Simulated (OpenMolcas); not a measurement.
# Tc⁵⁺ among point charges: CASSCF and CASPT2 levels and susceptibility

Aim: the splitting of the states of Tc⁵⁺ in the field of 6 point charges, its lowest levels with spin-orbit coupling and its magnetic susceptibility.

The numbers are computed with OpenMolcas 26.06 (state-averaged CASSCF and CASPT2, spin-orbit coupling by RASSI with atomic mean-field integrals), except any that are marked as measured or tabulated.

## 1. Starting point

- Species: Tc⁵⁺ (technetium, Z = 43, 38 electrons)
- Basis: ANO-RCC-VTZP [7s6p4d2f1g], 68 functions
- Scalar Hamiltonian: DKH2, point nucleus
- Inactive shells: 1s 2s 2p 3s 3p 3d 4s 4p
- Active space: 2 electrons in 5 orbitals (4d)
- Some configurations of this space: 4d²
- Orbitals: optimised for each spin and parity, averaged over all roots

Outer shells as boxes (Hund's rule):

4d2
```
4d [↑ ][↑ ][  ][  ][  ]
```

The ion sits among 6 point charges of -1.1 e arranged as an octahedron (Oh), 1.87 Å from the ion.

The work runs as a chain of OpenMolcas steps in one folder; each step below is one input file. Labels, J, g values, rates, χT and fits are worked out afterwards by a script from the matrices that RASSI stores. The input lists half of the charges; inversion (Group=XYZ) makes the rest.

## 2. Basis and integrals

File a.inp:

```
&GATEWAY
Coord
1

Tc 0.0 0.0 0.0
Basis=ANO-RCC-VTZP
Group=XYZ
NoMove
AngMom=0.0 0.0 0.0
AMFI
XField
3 Angstrom 0
1.870000 0.000000 0.000000 -1.100000
0.000000 1.870000 0.000000 -1.100000
0.000000 0.000000 1.870000 -1.100000
&SEWARD
```

Started as:

```console
$ OMP_NUM_THREADS=1 MOLCAS_MEM=1689 MOLCAS_PROJECT=a pymolcas a.inp > a.log
```

Standard output:

```text
Basis set label: TC.ANO-RCC...7S6P4D2F1G.

      Electronic valence basis set:
      ------------------
      Associated Effective Charge  43.000000 au
      Associated Actual Charge     43.000000 au
      Nuclear Model: Point charge

      Shell  nPrim  nBasis  Cartesian Spherical Contaminant
         s      21       7        X
         p      18       6        X
         d      13       4                 X
         f       6       2                 X
         g       4       1                 X
                  Relativistic Douglas-Kroll-Hess integrals:
                    - DKH order of Hamiltonian: 2
                    - DKH order of Properties : 0
                  Atomic mean-field integrals
```

## 3. Reference wave functions, triplets of even parity, 10 roots

File a.inp:

```
&RASSCF
FileOrb=start.orb
Symmetry=1
Spin=3
nActEl=2 0 0
Inactive=9 9
Ras2=5 0
CIRoot=10 10 1
SDav=10
CIMx=300
Iter=120 100
PrWF=0.3
OrbListing=Nothing
MaxOrb=0
>>> COPY $Project.JobIph JOB001
```

start.orb holds the contracted functions of the basis, ordered by shell, or the orbitals of the step before.

Standard output, shortened:

```text
[...]
      Number of active orbitals                  5
[...]
      Spin quantum number                      1.0
[...]
      Active orbitals                            5   0
[...]
      Number of CSFs                            10
      Number of root(s) required                10
[...]
      Convergence after  7 iterations
[...]
      Natural orbitals and occupation numbers for root  1
      sym 1:   0.087259   0.912741   0.087259   0.912741  -0.000000
      Natural orbitals and occupation numbers for root  2
      sym 1:   0.912886   0.087114   0.087114   0.912886   0.000000
      Natural orbitals and occupation numbers for root  3
      sym 1:   0.000000   0.903559   0.903559   0.096441   0.096441
::    RASSCF root number  1 Total energy:  -4286.44306520
::    RASSCF root number  2 Total energy:  -4286.44306520
::    RASSCF root number  3 Total energy:  -4286.44306520
[...]
::    RASSCF root number  7 Total energy:  -4286.39190757
::    RASSCF root number  8 Total energy:  -4286.35910556
::    RASSCF root number  9 Total energy:  -4286.35910556
::    RASSCF root number 10 Total energy:  -4286.35910556
```

## 4. Reference wave functions, singlets of even parity, 15 roots

File a.inp:

```
&RASSCF
FileOrb=start.orb
Symmetry=1
Spin=1
nActEl=2 0 0
Inactive=9 9
Ras2=5 0
CIRoot=15 15 1
SDav=15
CIMx=300
Iter=120 100
PrWF=0.3
OrbListing=Nothing
MaxOrb=0
>>> COPY $Project.JobIph JOB002
```

Standard output, shortened:

```text
[...]
      Number of active orbitals                  5
[...]
      Spin quantum number                      0.0
[...]
      Active orbitals                            5   0
[...]
      Number of CSFs                            15
      Number of root(s) required                15
[...]
      Convergence after  7 iterations
[...]
      Natural orbitals and occupation numbers for root  1
      sym 1:   0.002593   1.001629   0.071143   0.681888   0.242747
      Natural orbitals and occupation numbers for root  2
      sym 1:   0.206152   0.930768   0.110321   0.752164   0.000596
      Natural orbitals and occupation numbers for root  3
      sym 1:   1.052101   0.046792   0.006594   0.576323   0.318188
::    RASSCF root number  1 Total energy:  -4286.38040477
::    RASSCF root number  2 Total energy:  -4286.38040477
::    RASSCF root number  3 Total energy:  -4286.38040477
[...]
::    RASSCF root number 12 Total energy:  -4286.33324544
::    RASSCF root number 13 Total energy:  -4286.31812938
::    RASSCF root number 14 Total energy:  -4286.31812938
::    RASSCF root number 15 Total energy:  -4286.20213963
```

## 5. RASSI: spin-orbit coupling between the states

File a.inp:

```
&RASSI
NrOfJobIphs=2 10 15
1 2 3 4 5 6 7 8 9 10
1 2 3 4 5 6 7 8 9 10 11 12 13 14 15
IphNames
JOB001
JOB002
EJob
SpinOrbit
DIPRint=1.0
SOCoupling=1000.0
Subsets=2
Property=9
'ANGMOM' 1 'ANGMOM' 2 'ANGMOM' 3 'MLTPL  1' 1 'MLTPL  1' 2 'MLTPL  1' 3
'AMFI' 1 'AMFI' 2 'AMFI' 3
SOProperty=3
'ANGMOM' 1 'ANGMOM' 2 'ANGMOM' 3
```

Standard output, shortened:

```text
SPIN-FREE ENERGIES:
  (Shifted by EMIN (a.u.) =      -4286.4430652011)
 SF State       Relative EMIN(au)   Rel lowest level(eV)    D:o, cm**(-1)      L_eff
     1             0.0000000000        0.0000000000              0.0000         3.0
     2             0.0000000000        0.0000000000              0.0000         3.0
     3             0.0000000000        0.0000000000              0.0000         3.0
     4             0.0233855734        0.6363538709           5132.5401         3.0
     5             0.0233855734        0.6363538709           5132.5401         3.0
     6             0.0233855734        0.6363538709           5132.5401         3.0
     7             0.0511576327        1.3920701039          11227.8026         3.0
    11             0.0626604338        1.7050772657          13752.3756         2.4
    12             0.0626604338        1.7050772657          13752.3756         2.4
    13             0.0626604338        1.7050772657          13752.3756         2.4
[...]
Eigenvalues of complex Hamiltonian:
   -----------------------------------
  (Shifted by EMIN (a.u.) =      -4286.4430652011)
 SO State       Relative EMIN(au)   Rel lowest level(eV)    D:o, cm**(-1)     J-value
     1            -0.0072781677        0.0000000000              0.0000         2.1
     2            -0.0072781677        0.0000000000              0.0000         1.5
     3            -0.0056032806        0.0455759996            367.5952         2.0
     4            -0.0056032806        0.0455759996            367.5952         2.1
     5            -0.0056032806        0.0455759996            367.5952         2.0
     6             0.0025853070        0.2683988192           2164.7825         2.8
     7             0.0025853070        0.2683988192           2164.7825         2.8
     8             0.0025853070        0.2683988192           2164.7825         2.5
     9             0.0075377028        0.4031603759           3251.7077         3.1
    10             0.0202521261        0.7491374571           6042.2011         2.4
    11             0.0202521261        0.7491374571           6042.2011         2.4
[...]
```

These steps took 4.5 s in all on 1 thread, shared host.

Spin-free states, with their symmetry labels:

| state | degeneracy | E (cm-1) | free-ion L (%) |
| --- | --- | --- | --- |
| 3T1 | 3 | 0 | F (98) |
| 3T2 | 3 | 5133 | F (100) |
| 3A2 | 1 | 11228 | F (100) |
| 1T2 | 3 | 13752 | D (84) |
| 1E | 2 | 14238 | D (69) |
| 3T1 | 3 | 18427 | P (98) |
| 1T2 | 3 | 22152 | G (84) |
| 1A1 | 1 | 23899 | G (95) |
| 1T1 | 3 | 24103 | G (100) |
| 1E | 2 | 27420 | G (69) |
| 1A1 | 1 | 52877 | S (95) |

With spin-orbit coupling:

```csv
E (cm-1),Degeneracy,Label,2S+1
0.0,2,E,3
367.6,3,T2,3
2165,3,T1,3
3252,1,A1,3
6042,3,T2,3
6141,1,A2,3
7251,3,T1,3
7517,2,E,3
13124,3,T2,3
15253,3,T2,1
15463,2,E,1
18637,1,A1,3
19454,3,T1,3
20894,3,T2,3
21006,2,E,3
24006,3,T2,1
25590,1,A1,1
25771,3,T1,1
29220,2,E,1
54703,1,A1,1
```

Powder χT (cm³ K/mol): 0.00 at 2 K, 0.00 at 5 K, 0.00 at 10 K, 0.01 at 20 K, 0.02 at 50 K, 0.04 at 100 K, 0.06 at 150 K, 0.09 at 200 K, 0.11 at 250 K, 0.14 at 300 K.

A ligand-field fit to the states below 45000 cm-1 gives 10Dq = 6088 cm-1, B = 943 cm-1 and C = 3850 cm-1 (C/B = 4.08), with a deviation of 93 cm-1.

## 6. CASPT2: IPEA 0.25, imaginary shift 0.1 (closed shells correlated: 4s 4p)

File a.inp:

```
>>> COPY JOB001 $Project.JobIph
&CASPT2
Multistate=10 1 2 3 4 5 6 7 8 9 10
NoMult
Frozen=8 6
IPEA=0.25
Imaginary=0.1
MaxIter=60
WThr=0.0 0.3 0.05
PrWF=0.5
NoMix
>>> COPY JOB002 $Project.JobIph
&CASPT2
Multistate=15 1 2 3 4 5 6 7 8 9 10 11 12 13 14 15
NoMult
Frozen=8 6
IPEA=0.25
Imaginary=0.1
MaxIter=60
WThr=0.0 0.3 0.05
PrWF=0.5
NoMix
```

Standard output, shortened:

```text
[...]
      Active orbitals                            5   0
[...]
      E2 (Variational):          -0.2648527912
      Total energy:           -4286.7079179922
[...]
::    CASPT2 Root  1     Total energy:  -4286.70791799
::    CASPT2 Root  2     Total energy:  -4286.70789508
[...]
::    CASPT2 Root 12     Total energy:  -4286.60989196
::    CASPT2 Root 13     Total energy:  -4286.59450153
::    CASPT2 Root 14     Total energy:  -4286.59444745
::    CASPT2 Root 15     Total energy:  -4286.49974895
```

This run: 2.7 s of run time, 1 thread, shared host.

SS-CASPT2: lowest energy less the reference's lowest, -0.2649 hartree; reference weights 0.949 to 0.958.

Spin-free states, with their symmetry labels:

| state | degeneracy | E (cm-1) | free-ion L (%) |
| --- | --- | --- | --- |
| 3T1 | 3 | 0 | F (98) |
| 3T2 | 3 | 5026 | F (100) |
| 1T2 | 3 | 11178 | D (84) |
| 3A2 | 1 | 11402 | F (100) |
| 1E | 2 | 11935 | D (69) |
| 3T1 | 3 | 15862 | P (98) |
| 1T2 | 3 | 19126 | G (84) |
| 1A1 | 1 | 20437 | G (95) |
| 1T1 | 3 | 21321 | G (100) |
| 1E | 2 | 24910 | G (69) |
| 1A1 | 1 | 45700 | S (95) |

With spin-orbit coupling:

```
E (cm-1)  Degeneracy  Label  2S+1
       0           2      E     3
     370           3     T2     3
    2190           3     T1     3
    3270           1     A1     3
    5930           3     T2     3
    6070           1     A2     3
    7180           3     T1     3
    7440           2      E     3
   12730           3     T2     1
   13190           2      E     1
   13340           3     T2     3
   16070           1     A1     3
   16920           3     T1     3
   18350           3     T2     3
   18500           2      E     3
   21080           3     T2     1
   22180           1     A1     1
   23040           3     T1     1
   26750           2      E     1
   47590           1     A1     1
```

Powder χT (cm³ K/mol): 0.00 at 2 K, 0.00 at 5 K, 0.00 at 10 K, 0.01 at 20 K, 0.02 at 50 K, 0.04 at 100 K, 0.06 at 150 K, 0.09 at 200 K, 0.11 at 250 K, 0.14 at 300 K.

A ligand-field fit to the states below 45000 cm-1 gives 10Dq = 6278 cm-1, B = 775 cm-1 and C = 3307 cm-1 (C/B = 4.27), with a deviation of 167 cm-1.

## 7. The methods side by side

A. CASSCF
B. SS-CASPT2, IPEA 0.25, imaginary shift 0.1 (closed shells correlated: 4s 4p)

| method | ground state | first state of that spin (cm-1) | first gap with spin-orbit (cm-1) | χT at 300 K |
| --- | --- | --- | --- | --- |
| A | 3T1 | 3T2 5133 | 367.6 | 0.14 |
| B | 3T1 | 3T2 5026 | 371.7 | 0.14 |

## 8. Summary of results

| quantity | value |
| --- | --- |
| method | SS-CASPT2, IPEA 0.25, imaginary shift 0.1 (closed shells correlated: 4s 4p) |
| spin-free ground state | 3T1, 3-fold in its orbital part |
| first state of the same spin within the active space | 3T2 at 5030 cm⁻¹ |
| lowest level | 2-fold E, g = 0.00, 0.00, 0.00 |
| next level | 371.7 cm⁻¹ |
| χT at 300 K | 0.14 cm³ K/mol |
| effective moment at 300 K | 1.07 μB |

Cost by method:

| method | time of its own steps | time with the reference |
| --- | --- | --- |
| A. CASSCF | 4.5 s | 4.5 s |
| B. SS-CASPT2, IPEA 0.25, imaginary shift 0.1, +4s 4p | 2.7 s | 7.2 s |

Times are of one thread on a shared host.

What this shows: The spin-free ground state (3T1) comes to 98 % from free-ion F terms and keeps the highest spin of the shell. χT at 300 K is 0.14, against 1.00 cm³ K/mol for the spin alone, so spin-orbit coupling lowers it. A ligand-field fit to the states below 45000 cm-1 gives 10Dq = 6278 cm-1, B = 775 cm-1 and C = 3307 cm-1 (C/B = 4.27), with a deviation of 167 cm-1. CASPT2 does not keep the components of a term degenerate, and the means are used. The field of point charges can differ much from that of real complexes. Point charges carry no covalency, so the field is a model and not that of real ligands.
